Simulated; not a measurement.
# LaF: a trial structure relaxed, part 3 of 3

Where does this trial cell of LaF go when cell and atoms are let free, and does the end survive a random kick?

DFT PBE, scalar-relativistic, plane waves, PAW.

## Step 7: Kick test: the unmoved cell on a coarse mesh

File input.yaml:

```yaml
crystal:
  lattice:
    - [-3.5959841048, 0.0, 0.0]
    - [0.0, 0.0, -3.6490989183]
    - [0.0, -7.1919682095, 0.0]
  atoms:
    - { symbol: La, position: [1.0, 0.5, 0.5] }
    - { symbol: La, position: [1.0, 0.5, 0.0] }
    - { symbol: F, position: [0.5, 0.5, 0.75] }
    - { symbol: F, position: [0.5, 0.5, 0.25] }
basis:
  ecutwfc: 420
kpoints:
  mp_grid: { grid: [6, 6, 4] }
hamiltonian:
  xc: pbe
scf:
  occupations: { method: gaussian, width: 0.2 }
  lower_state_search: "off"
output:
  forces: true
  stress: true
  eigenvalues: true
```

On the command line:

```sh
dft run input.yaml --threads 1 --pin off --max-ram 2560MiB --backend cpu --events-out ev --progress --plain --runs-dir out
```

Output, shortened:

```text
[...]
SCF converged after 8 iterations
Free energy (F): -14120.465857 eV
[...]
E sigma→0 (E₀):  -14120.425648 eV
Entropy (-TS):   -0.080418 eV (-20.104 meV/atom)
Fermi energy:    10.249688 eV
[...]
--- Forces (eV/Å), atoms counted from 1 ---
  atom   1  La     0.00000000     0.00000000    -0.00000000
  atom   2  La    -0.00000000     0.00000000    -0.00000000
  atom   3  F      0.00000000     0.00000000     0.00000000
  atom   4  F      0.00000000     0.00000000     0.00000000
[...]
--- Stress (GPa, compression-positive) ---
       -0.301101      -0.000000       0.000000
       -0.000000       0.036204       0.000000
        0.000000       0.000000       0.212072
  P = ⅓ Tr σ = -0.0176 GPa (-0.176 kbar)
--- Band table (eV; the first three rows and the last of 48) ---
[... band rows left out ...]
[...]
```

It took 3.5 s on 1 thread of Intel Xeon 6975P-C (Granite Rapids), shared host; peak memory 0.44 GiB.

The cell holds 4 atoms, 2 times the relaxed one.

## Step 8: Kicked and relaxed without symmetry

Atoms are moved at random (σ = 0.05 Å a coordinate) and the cell is strained at random (σ = 1.5 % a component).

File input.yaml:

```yaml
crystal:
  lattice:
    - [-3.7352040938, -0.0413995074, 0.0384383407]
    - [0.0390060977, 0.0416814228, -3.7531185072]
    - [-0.0827990148, -7.1933444211, 0.0821494495]
  atoms:
    - { symbol: La, position: [1.0133086945, 0.4784111021, 0.4949449141] }
    - { symbol: La, position: [1.0051952878, 0.4995365889, -0.002042427] }
    - { symbol: F, position: [0.5067705424, 0.522240497, 0.7528366451] }
    - { symbol: F, position: [0.4747254753, 0.499811812, 0.2542608679] }
basis:
  ecutwfc: 420
kpoints:
  mp_grid: { grid: [6, 6, 4] }
hamiltonian:
  xc: pbe
scf:
  occupations: { method: gaussian, width: 0.2 }
  lower_state_search: "off"
output:
  forces: true
  stress: true
  eigenvalues: true
relax:
  adjacent_minimum: "off"
  f_tol: 0.025
  max_steps: 60
  cell: { stress_tol: 0.25 }
```

On the command line:

```sh
dft run input.yaml --threads 1 --pin off --max-ram 2560MiB --backend cpu --events-out ev --progress --plain --runs-dir out
```

Output:

```text
Warning: RAYON_NUM_THREADS=1 ignored (pool sized by the plan → 1); use --threads N
[... 9 set-up lines as earlier in the session ...]
Crystal: 4 atoms, lattice volume = 100.805 Å³
Basis set: ecut = 420 eV, 1971 PW (Γ), exchange–correlation on 50×54×100 points (8 copies of the dense FFT grid, shifted against one another)
Bands: 22, of which v1, the nominal top of the filled ones, is band 18 counted from 1 (17 counted from 0)
Symmetry: 1 space group operations
Space group: P1 (ITA 1), of the structure as read, at distance tolerance 4.7e-5 Å
k-points: 76 of 144 (time reversal used)
[... 8 set-up lines as earlier in the session ...]
SCF iter   1: F=—  HF=-14120.348297 eV  |F-HF|=—  |Δ(HF+E_count)|=         —  Δρ=4.74e-3  dr2=2.46e-2  ethr=1.77e-3  ⟨swp⟩=4.8  Hψ=7637  notcnv=0
preconditioner: auto → Kerker (q_TF=auto, 2.298 Å⁻¹)  [metal: Δε(μ)=0.007 eV  Ē_g=11.250 eV  σ=0.200 eV  W_gap=0.02  n_scr=16 (ndim 8)  ℏωp=19.6 eV  f_vac=0.000  D(μ)=4.43/eV (n_scr^D=38)]
SCF iter   2: F=—  HF=-14120.345071 eV  |F-HF|=—  |Δ(HF+E_count)|=   3.23e-3  Δρ=2.53e-3  dr2=8.71e-3  ethr=6.83e-5  ⟨swp⟩=2.7  Hψ=3571  notcnv=0
SCF iter   3: F=—  HF=-14120.344385 eV  |F-HF|=—  |Δ(HF+E_count)|=   6.86e-4  Δρ=1.21e-3  dr2=2.03e-3  ethr=2.42e-5  ⟨swp⟩=2.7  Hψ=3186  notcnv=0
SCF iter   4: F=—  HF=-14120.344319 eV  |F-HF|=—  |Δ(HF+E_count)|=   6.59e-5  Δρ=6.31e-4  dr2=4.72e-4  ethr=5.63e-6  ⟨swp⟩=2.0  Hψ=2818  notcnv=0
SCF iter   5: F=—  HF=-14120.344340 eV  |F-HF|=—  |Δ(HF+E_count)|=   2.08e-5  Δρ=1.79e-4  dr2=5.21e-5  ethr=1.31e-6  ⟨swp⟩=2.0  Hψ=2774  notcnv=0
SCF iter   6: F=—  HF=-14120.344405 eV  |F-HF|=—  |Δ(HF+E_count)|=   6.46e-5  Δρ=1.01e-4  dr2=2.18e-5  ethr=1.45e-7  ⟨swp⟩=2.1  Hψ=2884  notcnv=0
SCF iter   7: F=—  HF=-14120.344405 eV  |F-HF|=—  |Δ(HF+E_count)|=   1.52e-7  Δρ=2.57e-5  dr2=1.00e-6  ethr=6.05e-8  ⟨swp⟩=2.6  Hψ=2887  notcnv=0
SCF iter   8: F=-14120.344405 eV  HF=-14120.344405 eV  |F-HF|=6.35e-10  |Δ(HF+E_count)|=   7.14e-7  Δρ=6.84e-6  dr2=6.47e-8  ethr=2.78e-10  ⟨swp⟩=9.5  Hψ=10029  notcnv=0
SCF 1 converged in 8 iterations: F = -14120.344405 eV  dr2 = 6.47e-8
relax step   1: F+E_penalty+E_count = -14120.34440533 eV  Δ(F+E_penalty+E_count) = +0.000e0 eV  max|allowed force component| = 4.429e-1 eV/Å  Δτ_max = 0.0000 Å  P = -2.450 GPa  Ω = 100.805 Å³  (8 SCF iters, dr2 threshold 1.00e-7 eV, accepted)
Crystal: 4 atoms, lattice volume = 90.761 Å³
Basis set: ecut = 420 eV, 1763 PW (Γ), exchange–correlation on 50×54×100 points (8 copies of the dense FFT grid, shifted against one another)
[... 2 set-up lines as earlier in the session ...]
iter 1 solved again at ethr=2.19e-3 eV; its pass at ethr=3.10e-3 eV (dr2=7.88e-1 eV) is discarded
SCF iter   1: F=—  HF=-14120.637336 eV  |F-HF|=—  |Δ(HF+E_count)|=         —  Δρ=3.30e-2  dr2=7.93e-1  ethr=2.19e-3  ⟨swp⟩=1.0  Hψ=13345  notcnv=0
preconditioner: auto → Kerker (q_TF=auto, 2.339 Å⁻¹)  [metal: Δε(μ)=0.011 eV  Ē_g=11.174 eV  σ=0.200 eV  W_gap=0.03  n_scr=16 (ndim 8)  ℏωp=20.6 eV  f_vac=0.000  D(μ)=4.11/eV (n_scr^D=38)]
SCF iter   2: F=—  HF=-14120.437087 eV  |F-HF|=—  |Δ(HF+E_count)|=   2.00e-1  Δρ=1.42e-2  dr2=1.43e-1  ethr=2.19e-3  ⟨swp⟩=2.5  Hψ=2832  notcnv=0
SCF iter   3: F=—  HF=-14120.398235 eV  |F-HF|=—  |Δ(HF+E_count)|=   3.89e-2  Δρ=5.64e-3  dr2=4.07e-2  ethr=3.98e-4  ⟨swp⟩=2.0  Hψ=3041  notcnv=0
SCF iter   4: F=—  HF=-14120.386084 eV  |F-HF|=—  |Δ(HF+E_count)|=   1.22e-2  Δρ=1.82e-3  dr2=3.42e-3  ethr=1.13e-4  ⟨swp⟩=2.1  Hψ=2414  notcnv=0
SCF iter   5: F=—  HF=-14120.385674 eV  |F-HF|=—  |Δ(HF+E_count)|=   4.10e-4  Δρ=5.46e-4  dr2=2.45e-4  ethr=9.50e-6  ⟨swp⟩=2.1  Hψ=2985  notcnv=0
SCF iter   6: F=—  HF=-14120.385775 eV  |F-HF|=—  |Δ(HF+E_count)|=   1.01e-4  Δρ=3.81e-4  dr2=1.34e-4  ethr=6.80e-7  ⟨swp⟩=2.1  Hψ=3032  notcnv=0
SCF iter   7: F=—  HF=-14120.385773 eV  |F-HF|=—  |Δ(HF+E_count)|=   1.91e-6  Δρ=9.90e-5  dr2=6.47e-6  ethr=3.72e-7  ⟨swp⟩=2.0  Hψ=2848  notcnv=0
SCF iter   8: F=—  HF=-14120.385776 eV  |F-HF|=—  |Δ(HF+E_count)|=   2.94e-6  Δρ=4.65e-5  dr2=2.15e-6  ethr=1.80e-8  ⟨swp⟩=2.0  Hψ=2968  notcnv=0
SCF iter   9: F=-14120.385777 eV  HF=-14120.385777 eV  |F-HF|=1.52e-8  |Δ(HF+E_count)|=   3.40e-7  Δρ=1.45e-5  dr2=2.44e-7  ethr=1.11e-9  ⟨swp⟩=9.5  Hψ=12059  notcnv=0
SCF 2 converged in 9 iterations: F = -14120.385777 eV  dr2 = 2.44e-7
relax step   2: F+E_penalty+E_count = -14120.38577654 eV  Δ(F+E_penalty+E_count) = -4.137e-2 eV  max|allowed force component| = 3.315e-1 eV/Å  Δτ_max = 0.1937 Å  P = +2.998 GPa  Ω = 90.761 Å³  energy of the carried Pulay correction = +1.553e-2 eV  (9 SCF iters, dr2 threshold 4.00e-7 eV, accepted)
Crystal: 4 atoms, lattice volume = 94.650 Å³
Basis set: ecut = 420 eV, 1849 PW (Γ), exchange–correlation on 50×54×100 points (8 copies of the dense FFT grid, shifted against one another)
iter 1 solved again at ethr=4.89e-4 eV; its pass at ethr=3.10e-3 eV (dr2=1.76e-1 eV) is discarded
SCF iter   1: F=—  HF=-14120.527364 eV  |F-HF|=—  |Δ(HF+E_count)|=         —  Δρ=1.35e-2  dr2=1.77e-1  ethr=4.89e-4  ⟨swp⟩=1.1  Hψ=12575  notcnv=0
preconditioner: auto → Kerker (q_TF=auto, 2.322 Å⁻¹)  [metal: Δε(μ)=0.017 eV  Ē_g=11.379 eV  σ=0.200 eV  W_gap=0.05  n_scr=16 (ndim 8)  ℏωp=20.2 eV  f_vac=0.000  D(μ)=4.04/eV (n_scr^D=38)]
SCF iter   2: F=—  HF=-14120.485839 eV  |F-HF|=—  |Δ(HF+E_count)|=   4.15e-2  Δρ=6.81e-3  dr2=4.44e-2  ethr=4.89e-4  ⟨swp⟩=3.4  Hψ=3012  notcnv=0
SCF iter   3: F=—  HF=-14120.470517 eV  |F-HF|=—  |Δ(HF+E_count)|=   1.53e-2  Δρ=2.52e-3  dr2=8.57e-3  ethr=1.23e-4  ⟨swp⟩=2.4  Hψ=2581  notcnv=0
SCF iter   4: F=—  HF=-14120.468700 eV  |F-HF|=—  |Δ(HF+E_count)|=   1.82e-3  Δρ=1.01e-3  dr2=9.55e-4  ethr=2.38e-5  ⟨swp⟩=2.1  Hψ=2860  notcnv=0
SCF iter   5: F=—  HF=-14120.468634 eV  |F-HF|=—  |Δ(HF+E_count)|=   6.61e-5  Δρ=5.12e-4  dr2=2.90e-4  ethr=2.65e-6  ⟨swp⟩=2.0  Hψ=3047  notcnv=0
SCF iter   6: F=—  HF=-14120.468660 eV  |F-HF|=—  |Δ(HF+E_count)|=   2.58e-5  Δρ=1.52e-4  dr2=2.53e-5  ethr=8.06e-7  ⟨swp⟩=2.0  Hψ=2951  notcnv=0
SCF iter   7: F=—  HF=-14120.468675 eV  |F-HF|=—  |Δ(HF+E_count)|=   1.49e-5  Δρ=3.03e-5  dr2=1.08e-6  ethr=7.03e-8  ⟨swp⟩=2.0  Hψ=2989  notcnv=0
SCF iter   8: F=-14120.468676 eV  HF=-14120.468676 eV  |F-HF|=4.70e-8  |Δ(HF+E_count)|=   1.27e-6  Δρ=7.95e-6  dr2=7.35e-8  ethr=1.11e-9  ⟨swp⟩=11.3  Hψ=11384  notcnv=0
SCF 3 converged in 8 iterations: F = -14120.468676 eV  dr2 = 7.35e-8
relax step   3: F+E_penalty+E_count = -14120.46867619 eV  Δ(F+E_penalty+E_count) = -8.290e-2 eV  max|allowed force component| = 7.895e-3 eV/Å  Δτ_max = 0.1037 Å  P = +0.186 GPa  Ω = 94.650 Å³  energy of the carried Pulay correction = +9.326e-3 eV  (8 SCF iters, dr2 threshold 4.00e-7 eV, accepted)
[... 10 lines left out ...]
relax step   4: F+E_penalty+E_count = -14120.46890155 eV  Δ(F+E_penalty+E_count) = -2.254e-4 eV  max|allowed force component| = 4.514e-4 eV/Å  Δτ_max = 0.0032 Å  P = -0.005 GPa  Ω = 94.957 Å³  energy of the carried Pulay correction = +8.846e-3 eV  (5 SCF iters, dr2 threshold 4.00e-7 eV, accepted)
[... 12 lines left out ...]
relax step   5: F+E_penalty+E_count = -14120.46323357 eV  Δ(F+E_penalty+E_count) = +5.668e-3 eV  max|allowed force component| = 4.257e-4 eV/Å  Δτ_max = 0.0000 Å  P = -0.144 GPa  Ω = 94.957 Å³  stress off target by 3.02e-1 GPa  SCF on the basis re-selected at this cell (its energy is not comparable with the rows above)  (7 SCF iters)
[... 12 lines left out ...]
relax step   6: F+E_penalty+E_count = -14120.46435907 eV  Δ(F+E_penalty+E_count) = -1.126e-3 eV  max|allowed force component| = 5.462e-3 eV/Å  Δτ_max = 0.0021 Å  P = -0.081 GPa  Ω = 94.689 Å³  energy of the carried Pulay correction = +4.407e-4 eV  (6 SCF iters, dr2 threshold 2.29e-7 eV, accepted)
[... 12 lines left out ...]
relax step   7: F+E_penalty+E_count = -14120.46753538 eV  Δ(F+E_penalty+E_count) = -3.176e-3 eV  max|allowed force component| = 3.014e-4 eV/Å  Δτ_max = 0.0022 Å  P = -0.064 GPa  Ω = 94.631 Å³  energy of the carried Pulay correction = +5.356e-4 eV  (7 SCF iters, dr2 threshold 2.05e-7 eV, accepted)
[... 16 lines left out ...]
relax step   8: F+E_penalty+E_count = -14120.46751886 eV  Δ(F+E_penalty+E_count) = +1.653e-5 eV  max|allowed force component| = 1.043e-3 eV/Å  Δτ_max = 0.0003 Å  P = +0.112 GPa  Ω = 94.425 Å³  energy of the carried Pulay correction = +8.576e-4 eV  (10 SCF iters, accepted)
[... 15 lines left out ...]
relax step   9: F+E_penalty+E_count = -14120.46808117 eV  Δ(F+E_penalty+E_count) = -5.623e-4 eV  max|allowed force component| = 3.206e-4 eV/Å  Δτ_max = 0.0003 Å  P = -0.024 GPa  Ω = 94.635 Å³  energy of the carried Pulay correction = +5.208e-4 eV  (10 SCF iters, accepted)
Basis set: ecut = 420 eV, 1859 PW (Γ), exchange–correlation on 48×50×100 points (8 copies of the dense FFT grid, shifted against one another)
iter 1 solved again at ethr=2.23e-7 eV; its pass at ethr=3.10e-3 eV (dr2=8.01e-5 eV) is discarded
SCF iter   1: F=—  HF=-14120.470337 eV  |F-HF|=—  |Δ(HF+E_count)|=         —  Δρ=2.42e-4  dr2=6.68e-6  ethr=2.23e-7  ⟨swp⟩=5.4  Hψ=13162  notcnv=0
preconditioner: auto → Kerker (q_TF=auto, 2.322 Å⁻¹)  [metal: Δε(μ)=0.033 eV  Ē_g=11.279 eV  σ=0.200 eV  W_gap=0.09  n_scr=16 (ndim 8)  ℏωp=20.2 eV  f_vac=0.000  D(μ)=3.89/eV (n_scr^D=38)]
SCF iter   2: F=—  HF=-14120.470351 eV  |F-HF|=—  |Δ(HF+E_count)|=   1.46e-5  Δρ=1.24e-4  dr2=1.73e-6  ethr=1.86e-8  ⟨swp⟩=2.1  Hψ=2355  notcnv=0
SCF iter   3: F=—  HF=-14120.470365 eV  |F-HF|=—  |Δ(HF+E_count)|=   1.31e-5  Δρ=2.33e-5  dr2=2.37e-7  ethr=4.81e-9  ⟨swp⟩=2.0  Hψ=2811  notcnv=0
SCF iter   4: F=—  HF=-14120.470365 eV  |F-HF|=—  |Δ(HF+E_count)|=   1.14e-8  Δρ=2.91e-6  dr2=3.44e-9  ethr=6.59e-10  ⟨swp⟩=2.0  Hψ=2798  notcnv=0
SCF iter   5: F=-14120.470365 eV  HF=-14120.470365 eV  |F-HF|=1.82e-12  |Δ(HF+E_count)|=   5.76e-9  Δρ=7.14e-7  dr2=5.36e-10  ethr=2.78e-12  ⟨swp⟩=5.7  Hψ=7754  notcnv=0
SCF 10 converged in 5 iterations: F = -14120.470365 eV  dr2 = 5.36e-10
relax step  10: F+E_penalty+E_count = -14120.47036456 eV  Δ(F+E_penalty+E_count) = -2.283e-3 eV  max|allowed force component| = 3.206e-4 eV/Å  Δτ_max = 0.0000 Å  P = +0.016 GPa  Ω = 94.635 Å³  stress off target by 2.02e-1 GPa  SCF on the basis re-selected at this cell (its energy is not comparable with the rows above)  (5 SCF iters)
basis re-selected at this cell: Δ(F+E_penalty+E_count) = -2.283e-3 eV, ΔP = +0.041 GPa vs the last step (what re-selecting the basis moved, of the pressure what is left beyond the Pulay correction that the steps carried, after the strain that the cell walked since its last selection, with what the two solves' SCF thresholds leave and, on support functions, any second-order correction that the steps lacked; it is no measure of the basis error at this ecutwfc). The dense FFT grid was sized anew with the basis: this SCF ran on 24×25×50 points, the steps before it on 25×25×48, so part of this shift can come from that change (see relax.cell in the input reference). This SCF's stress stands 2.02e-1 GPa from its target on what of the cell is left free (relax.cell.stress_tol is 2.50e-1 GPa) and its largest allowed force component is 3.21e-4 eV/Å (relax.f_tol is 2.50e-2 eV/Å): within both
SCF converged after 5 iterations
Free energy (F): -14120.470365 eV
Harris-Foulkes:  -14120.470365 eV  (|F-HF|=1.82e-12)
Internal energy: -14120.392514 eV  (E = F + TS)
E sigma→0 (E₀):  -14120.431439 eV
Entropy (-TS):   -0.077850 eV (-19.463 meV/atom)
Fermi energy:    10.217590 eV
--- Per-component energies (eV) ---
  E_band       = -163.541917
  E_kinetic    = 798.863078
  E_local      = -2098.614198  (includes V_loc(G=0)·N_el)
  E_nonlocal   = 338.609255
  E_hartree    = 778.062358
  E_xc         = -437.863342
  E_vxc        = -499.221971  (∫ρ·V_xc dr)
  E_paw        = -11234.144962  (= ΣΔE_a)
  E_vpaw       = -259.306627  (= ΣTr[D̂ρ^β])
  E_aug_tail   = 0.004114  (compensation charges beyond the density's cutoff)
  E_ewald      = -2265.308816
  E_smearing   = -0.077850  (= −TS)
  E_closure    = -0.000000  (closes the sum)
  Σ components = -14120.470365   (vs F -14120.470365, Δ=0.00e0)
--- Forces (eV/Å), atoms counted from 1 ---
  atom   1  La    -0.00001089     0.00022065    -0.00021465
  atom   2  La    -0.00015663    -0.00023089    -0.00022967
  atom   3  F      0.00000377    -0.00031052     0.00020204
  atom   4  F      0.00016379     0.00032056     0.00024218
  max |Σ_I F_I| component: 2.03e-7 eV/Å
--- Stress (GPa, compression-positive) ---
       -0.149315       0.000469       0.000567
        0.000469       0.201632       0.003326
        0.000567       0.003326      -0.003423
  P = ⅓ Tr σ = 0.0163 GPa (0.163 kbar)
--- Band table (eV; the first three rows and the last of 76) ---
  k-point 0: bands = ["-23.3144", "-23.1628", "-15.8047", "-15.4437", "-6.8218", "-6.7634", "-6.5252", "-6.4465", "-6.3355", "-6.2877", "2.0993", "2.2280", "3.1393", "3.1581", "3.3516", "3.5439", "7.9913", "8.8870", "9.2043", "11.0150", "11.3282", "11.3566"]
  k-point 1: bands = ["-23.2929", "-23.1857", "-15.7513", "-15.4960", "-6.8157", "-6.7745", "-6.4920", "-6.4305", "-6.3520", "-6.3243", "2.2339", "2.3559", "2.9768", "2.9994", "3.3808", "3.5170", "8.1428", "8.9665", "9.1693", "10.7426", "11.1797", "11.5147"]
  k-point 2: bands = ["-23.2401", "-23.2400", "-15.6232", "-15.6230", "-6.7977", "-6.7976", "-6.4099", "-6.4098", "-6.3916", "-6.3916", "2.5829", "2.5832", "2.6715", "2.6718", "3.4501", "3.4503", "8.5181", "8.5182", "9.8974", "9.8977", "11.4023", "11.4024"]
  k-point 75: bands = ["-22.9910", "-22.9909", "-15.6756", "-15.6753", "-7.2718", "-7.2717", "-7.0737", "-7.0737", "-6.9665", "-6.9663", "2.8050", "2.8052", "2.8794", "2.8797", "2.9720", "2.9723", "9.3811", "9.3813", "10.2845", "10.2847", "11.4558", "11.4559"]
--- Relaxed structure (8 steps of the walk, 8 accepted, 2 SCFs on fresh bases) ---
  F+E_penalty+E_count = -14120.47036456 eV   max|allowed force component| = 3.206e-4 eV/Å   (the final SCF, on the basis selected at the relaxed cell)
  cell:  # Å, volume = 94.6355 Å³
    - [-3.520625462140584, -0.0007761646482291576, 0.0006848959194235282]
    - [-0.00028351232127028086, 0.001137085128550236, -3.666667368859145]
    - [0.0017121355922633027, -7.330988899980791, 0.0010315187529608416]
  atoms:
    - { symbol: La, position: [1.0000041111041877, 0.4999876383588637, 0.500003787181735] }
    - { symbol: La, position: [0.9999897228175653, 0.49998429398433825, -3.948937706426569e-6] }
    - { symbol: F, position: [0.4999978073008968, 0.5000101634773975, 0.7499904803260463] }
    - { symbol: F, position: [0.50000835877735, 0.5000179041794008, 0.25000968152992514] }
```

It took 1.7 min on 1 thread of Intel Xeon 6975P-C (Granite Rapids), shared host; peak memory 0.49 GiB.

The steps of the relaxation:

```csv
step,energy from step 1 (eV/cell),largest force component (eV/Å),pressure (GPa),volume (Å³)
1,0.0000,0.4429,-2.45,100.80
2,-0.0414,0.3315,3.00,90.76
3,-0.1243,0.0079,0.19,94.65
4,-0.1245,0.0005,0.00,94.96
5,-0.1188,0.0004,-0.14,94.96
6,-0.1200,0.0055,-0.08,94.69
7,-0.1231,0.0003,-0.06,94.63
8,-0.1231,0.0010,0.11,94.42
9,-0.1237,0.0003,-0.02,94.64
10,-0.1260,0.0003,0.02,94.64
```

Step 1 is the start. Steps 5, 10 each repeat the geometry before them on a plane-wave basis chosen anew, so the energy can jump there without any move.

|  | before | after | change |
| --- | --- | --- | --- |
| a (Å) | 3.736 | 3.521 | -5.8 % |
| b (Å) | 3.754 | 3.667 | -2.3 % |
| c (Å) | 7.194 | 7.331 | +1.9 % |
| α (°) | 91.30 | 90.03 | -1.4 % |
| β (°) | 88.70 | 90.00 | +1.5 % |
| γ (°) | 91.19 | 90.01 | -1.3 % |
| volume (Å³/atom) | 25.20 | 23.66 | -6.1 % |
| shortest distance (Å) | 2.417 | 2.541 | +5.1 % |
| space group (0.01 Å) | P1 | Pmmm | changed |

Change from the reference: -1.4 meV/atom, +0.3 % in volume. At a tolerance of 0.1 Å, which suits this loose relaxation, its space group is Pmmm.

## Step 9: Summary of results

What follows sums up all 3 parts. Changes of volume or cell count from the first structure of part 1.

| quantity | value |
| --- | --- |
| symmetry at the end (tolerance 0.05 Å) | space group P4/mmm (No. 123) |
| conventional cell | a = 3.596 Å, b = 3.596 Å, c = 3.649 Å, α = 90.00°, β = 90.00°, γ = 90.00° |
| volume | 23.59 Å³/atom |
| energy over the elements (uncorrected; H, N, O, F and Cl as molecules) | -2.25 eV/atom |
| gap on the mesh | none (metal) |

The space group P4/mmm (No. 123) is kept, and the volume per atom grows by 10.9 % from the first guess. A negative formation energy is needed for stability but isn't enough; other structures and compounds were not set against it here. The kick test gives no clear verdict at this accuracy. Spin-orbit coupling is left out for La.
